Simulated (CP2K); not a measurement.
# AM1 run of C2H2BrClS (SMILES S=CC(Cl)Br)

Aim: the energy change on altering one bond length of C2H2BrClS at AM1, from 2 runs. The job is set up through an ASE script.

The results are computed with CP2K 2026.2.

2 further runs of the same task are left out: 2 set aside as unsound or not needed.

## 1. The molecule

The species is C2H2BrClS (7 atoms), meant as a singlet with charge 0. As SMILES, `S=CC(Cl)Br`. The shape is that of a GFN2-xTB optimisation. This is one conformer, not always the lowest.

Bond lengths: S1–C2 1.607 Å, C2–C3 1.483 Å, C3–Cl4 1.768 Å, C3–Br5 1.988 Å, C2–H6 1.088 Å, C3–H7 1.094 Å. Angles: S1–C2–C3 125.7°, C2–C3–Cl4 114.3°, C2–C3–Br5 107.2°, Cl4–C3–Br5 110.7°, S1–C2–H6 120.8°, C3–C2–H6 113.6°, C2–C3–H7 111.6°, Cl4–C3–H7 108.5°, Br5–C3–H7 104.0°.

## 2. Energy and forces at AM1

molecule.xyz reads:

```xyz
7

S     -1.353010    -0.020090     1.770740
C      0.000200    -0.048470     0.903540
C      0.077920    -0.144680    -0.574430
Cl    -1.492540    -0.222790    -1.383120
Br     1.121190     1.422870    -1.212810
H      0.972290     0.018760     1.386580
H      0.673960    -1.005590    -0.890500
```

run.py reads:

```python
import numpy as np
from ase.io import read
from ase.calculators.cp2k import CP2K

atoms = read("molecule.xyz")
atoms.set_cell([10.6, 10.4, 11.2])
atoms.center()
inp = """
&FORCE_EVAL
  METHOD Quickstep
  &DFT
    CHARGE 0
    MULTIPLICITY 1
    &QS
      METHOD AM1
      EPS_DEFAULT 1.0E-10
      &SE
        &COULOMB
          CUTOFF [angstrom] 50
          RC_RANGE [angstrom] 0
        &END COULOMB
        &EXCHANGE
          CUTOFF [angstrom] 50
          RC_RANGE [angstrom] 0
        &END EXCHANGE
      &END SE
    &END QS
    &POISSON
      PERIODIC NONE
      POISSON_SOLVER ANALYTIC
    &END POISSON
    &SCF
      SCF_GUESS ATOMIC
      EPS_SCF 1.0E-06
      MAX_SCF 150
      &DIAGONALIZATION
        ALGORITHM STANDARD
      &END DIAGONALIZATION
      &MIXING
        METHOD DIRECT_P_MIXING
        ALPHA 0.4
      &END MIXING
    &END SCF
    &PRINT
      &MOMENTS
        PERIODIC F
        REFERENCE COM
        MAX_MOMENT 1
      &END MOMENTS
      &MO ON
        ENERGIES T
        OCCUPATION_NUMBERS T
        NDIGITS 6
        &EACH
          QS_SCF 0
        &END EACH
        ADD_LAST NUMERIC
      &END MO
      &HIRSHFELD OFF
      &END HIRSHFELD
    &END PRINT
  &END DFT
  &SUBSYS
  &END SUBSYS
&END FORCE_EVAL
"""
calc = CP2K(command="cp2k.psmp -s", label="job", inp=inp, basis_set=None, basis_set_file=None, potential_file=None, pseudo_potential=None, xc=None, cutoff=None, max_scf=None, charge=None, uks=False,
            force_eval_method=None, print_level="LOW", poisson_solver=None, stress_tensor=False)
atoms.calc = calc
print("E / eV:", round(atoms.get_potential_energy(), 6))
forces = atoms.get_forces()
print(np.array2string(forces, precision=5, suppress_small=True))
print("largest force / (eV/A): %.4f" % np.linalg.norm(forces, axis=1).max())
```

Started as:

```bash
OMP_NUM_THREADS=1 python run.py
```

Standard output:

```text
E / eV: -1204.084408
[[ 2.55356 -0.06527 -1.52288]
 [-3.32374  0.03961  1.13031]
 [-0.49087  1.26984 -0.04747]
 [ 0.84944  0.00409  0.3438 ]
 [-0.44924 -0.54131  0.1507 ]
 [ 0.58656 -0.03432  0.21259]
 [ 0.27428 -0.67264 -0.26704]]
largest force / (eV/A): 3.5109
```

job.out:

```text
CP2K| version string:                                       CP2K version 2026.2
 CP2K| Input file name                                                   job.inp

[... 16 lines left out ...]
 *** WARNING in qs_kind_types.F:2264 :: Information provided in the input ***
[... 5 lines left out ...]
 *** WARNING in qs_kind_types.F:2264 :: Information provided in the input ***
[... 5 lines left out ...]
 *** WARNING in qs_kind_types.F:2264 :: Information provided in the input ***
[... 76 lines left out ...]
  *** SCF run converged in    19 steps ***
[... 9 lines left out ...]
  Heat of formation [kcal/mol]:                                28.14816871704923
[... 13 lines left out ...]
 SE_DIPOLE| Moment [a.u.]          -0.80739714       0.37434902       0.09445796
[... 1 line left out ...]
 SE_DIPOLE| Derivative [a.u.]       0.00000000       0.00000000       0.00000000
[... 27 lines left out ...]
 -------------------------------------------------------------------------------
```

It took 0.64 s on 1 thread of Arm Neoverse V2, shared host.

## 3. The distorted shape

molecule.xyz reads:

```xyz
7

S     -1.248668     0.136688     1.706893
C      0.104542     0.108308     0.839693
C      0.182262     0.012098    -0.638277
Cl    -1.388198    -0.066012    -1.446967
Br     1.121190     1.422870    -1.212810
H      1.076632     0.175538     1.322733
H      0.778302    -0.848812    -0.954347
```

run.py reads:

```python
import numpy as np
from ase.io import read
from ase.calculators.cp2k import CP2K

atoms = read("molecule.xyz")
atoms.set_cell([10.5, 10.3, 11.2])
atoms.center()
cp2k_input = """
&FORCE_EVAL
    METHOD QS
    &DFT
        &QS
            METHOD AM1
            EPS_DEFAULT 1.0E-10
            &SE
                &COULOMB
                    CUTOFF [angstrom] 50
                    RC_RANGE [angstrom] 0
                &END COULOMB
                &EXCHANGE
                    CUTOFF [angstrom] 50
                    RC_RANGE [angstrom] 0
                &END EXCHANGE
            &END SE
        &END QS
        &POISSON
            PERIODIC NONE
            POISSON_SOLVER ANALYTIC
        &END POISSON
        &SCF
            SCF_GUESS ATOMIC
            EPS_SCF 1.0E-06
            MAX_SCF 150
            &DIAGONALIZATION
                ALGORITHM STANDARD
            &END DIAGONALIZATION
            &MIXING
                METHOD DIRECT_P_MIXING
                ALPHA 0.4
            &END MIXING
        &END SCF
        &PRINT
            &MOMENTS
                PERIODIC F
                REFERENCE COM
                MAX_MOMENT 1
            &END MOMENTS
            &MO ON
                ENERGIES T
                OCCUPATION_NUMBERS T
                NDIGITS 6
                &EACH
                    QS_SCF 0
                &END EACH
                ADD_LAST NUMERIC
            &END MO
            &HIRSHFELD OFF
            &END HIRSHFELD
        &END PRINT
    &END DFT
    &SUBSYS
    &END SUBSYS
&END FORCE_EVAL
"""
calc = CP2K(command="cp2k.psmp -s", label="gas", inp=cp2k_input, basis_set=None, basis_set_file=None, potential_file=None, pseudo_potential=None, xc=None, cutoff=None, max_scf=None, charge=None, uks=False,
            force_eval_method=None, print_level="LOW", poisson_solver=None, stress_tensor=False)
atoms.calc = calc
print("E / eV:", round(atoms.get_potential_energy(), 6))
forces = atoms.get_forces()
print(np.array2string(forces, precision=5, suppress_small=True))
print("largest force / (eV/A): %.4f" % np.linalg.norm(forces, axis=1).max())
```

Started as:

```bash
OMP_NUM_THREADS=1 python run.py
```

Standard output:

```text
E / eV: -1203.781301
[[ 2.56754 -0.05113 -1.51842]
 [-3.59474 -0.3379   1.65245]
 [-2.04964 -1.28438  0.91924]
 [ 0.16676 -0.39704  0.26866]
 [ 2.20584  3.27852 -1.43062]
 [ 0.58642 -0.04634  0.25135]
 [ 0.11783 -1.16173 -0.14267]]
largest force / (eV/A): 4.2025
```

gas.out:

```text
CP2K| version string:                                       CP2K version 2026.2
 CP2K| Input file name                                                   gas.inp

[... 16 lines left out ...]
 *** WARNING in qs_kind_types.F:2264 :: Information provided in the input ***
[... 5 lines left out ...]
 *** WARNING in qs_kind_types.F:2264 :: Information provided in the input ***
[... 5 lines left out ...]
 *** WARNING in qs_kind_types.F:2264 :: Information provided in the input ***
[... 77 lines left out ...]
  *** SCF run converged in    20 steps ***
[... 9 lines left out ...]
  Heat of formation [kcal/mol]:                                35.13798222372372
[... 13 lines left out ...]
 SE_DIPOLE| Moment [a.u.]          -0.90948650       0.25778587       0.15505493
[... 1 line left out ...]
 SE_DIPOLE| Derivative [a.u.]       0.00000000       0.00000000       0.00000000
[... 27 lines left out ...]
 -------------------------------------------------------------------------------
```

Wall time 0.64 s (1 thread of Arm Neoverse V2, shared host).

## 4. Outcome

At AM1:

| quantity | value |
| --- | --- |
| first shape: total energy | -44.24929 Eh |
| first shape: dipole moment | 2.27 D |
| first shape: HOMO energy | -9.08 eV |
| first shape: heat of formation | 28.1 kcal/mol |
| distorted shape: total energy | -44.23815 Eh |
| distorted shape: dipole moment | 2.43 D |
| distorted shape: HOMO energy | -9.02 eV |
| distorted shape: heat of formation | 35.1 kcal/mol |
| energy change with the C3–Br5 bond shortened from 1.988 to 1.789 Å | 0.303 eV |

**Reading.** With the C3–Br5 bond shortened from 1.988 to 1.789 Å the energy rises by 0.30 eV (29.2 kJ/mol). The first shape isn't relaxed at this level, so the change isn't measured from a minimum.
